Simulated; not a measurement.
**CuCl: further runs on a relaxed guess**

Program: an electronic-structure code. Level of theory: DFT PBE, scalar-relativistic, plane waves, PAW. These are calculated values, not measurements.

### Step 1. Starting point

It takes space group Pm-3m (No. 221, cubic). Conventional cell: a = 4.842 Å, b = 4.842 Å, c = 4.842 Å, α = 90.00°, β = 90.00°, γ = 90.00°. Cu (site symmetry 4/mmm) is surrounded by 4 Cl at 2.42 Å. Cl (site symmetry 4/mmm) is surrounded by 4 Cu at 2.42 Å.

As a file:

```cif
data_structure
_symmetry_space_group_name_H-M 'P 1'
_symmetry_Int_Tables_number 1
_cell_length_a 4.8421
_cell_length_b 4.8421
_cell_length_c 4.8421
_cell_angle_alpha 90.000
_cell_angle_beta 90.000
_cell_angle_gamma 90.000
_cell_volume 113.53
loop_
_atom_site_label
_atom_site_type_symbol
_atom_site_fract_x
_atom_site_fract_y
_atom_site_fract_z
_atom_site_occupancy
Cu1 Cu 0.00000 0.50000 0.00000 1
Cu2 Cu 0.00000 0.00000 0.50000 1
Cu3 Cu 0.50000 0.00000 0.00000 1
Cl1 Cl 0.50000 0.00000 0.50000 1
Cl2 Cl 0.50000 0.50000 0.00000 1
Cl3 Cl 0.00000 0.50000 0.50000 1
```

It is the end of an earlier relaxation with the same method, starting from a generated guess, and another structure or a mixture of phases may lie lower. At a tolerance of 0.05 Å it has space group Pm-3m (No. 221); it has 18.92 Å³/atom, an uncorrected energy of -0.17 eV/atom over the elements.

### Step 2. Bands, states and charges

The input, input.yaml:

```yaml
crystal:
  lattice:
    - [4.8421432423, 0.0, 0.0]
    - [0.0, 4.8421432423, 0.0]
    - [0.0, 0.0, 4.8421432423]
  atoms:
    - { symbol: Cu, position: [0.0, 0.5, 0.0] }
    - { symbol: Cu, position: [0.0, 0.0, 0.5] }
    - { symbol: Cu, position: [0.5, 0.0, 0.0] }
    - { symbol: Cl, position: [0.5, 0.0, 0.5] }
    - { symbol: Cl, position: [0.5, 0.5, 0.0] }
    - { symbol: Cl, position: [0.0, 0.5, 0.5] }
basis:
  ecutwfc: 420
kpoints:
  mp_grid: { grid: [8, 8, 8] }
  band_path:
    path:
      - [[0.0, 0.0, 0.0], [0.0, 0.5, 0.0], [0.5, 0.5, 0.0], [0.0, 0.0, 0.0], [0.5, 0.5, 0.5], [0.0, 0.5, 0.0]]
      - [[0.5, 0.5, 0.5], [0.5, 0.5, 0.0]]
    npoints: 14
hamiltonian:
  xc: pbe
scf:
  occupations: { method: gaussian, width: 0.1 }
  n_extra_bands: 15
output:
  forces: true
  stress: true
  eigenvalues: true
  populations: true
  dos: { projected: true, de: 0.02, nscf_kmesh: { grid: [10, 10, 10] } }
  bader: true
  write_density: true
  write_potential: true
  elf: true
  volumetric_format: npy
```

Command:

```bash
$ dft run input.yaml --threads 1 --pin off --max-ram 2560MiB --backend cpu --events-out ev --progress --plain --runs-dir out
```

What time and memory should one allow on 1 thread of Intel Xeon Platinum 8488C (Sapphire Rapids), shared host?

About 74 s, with a peak of 0.61 GiB.
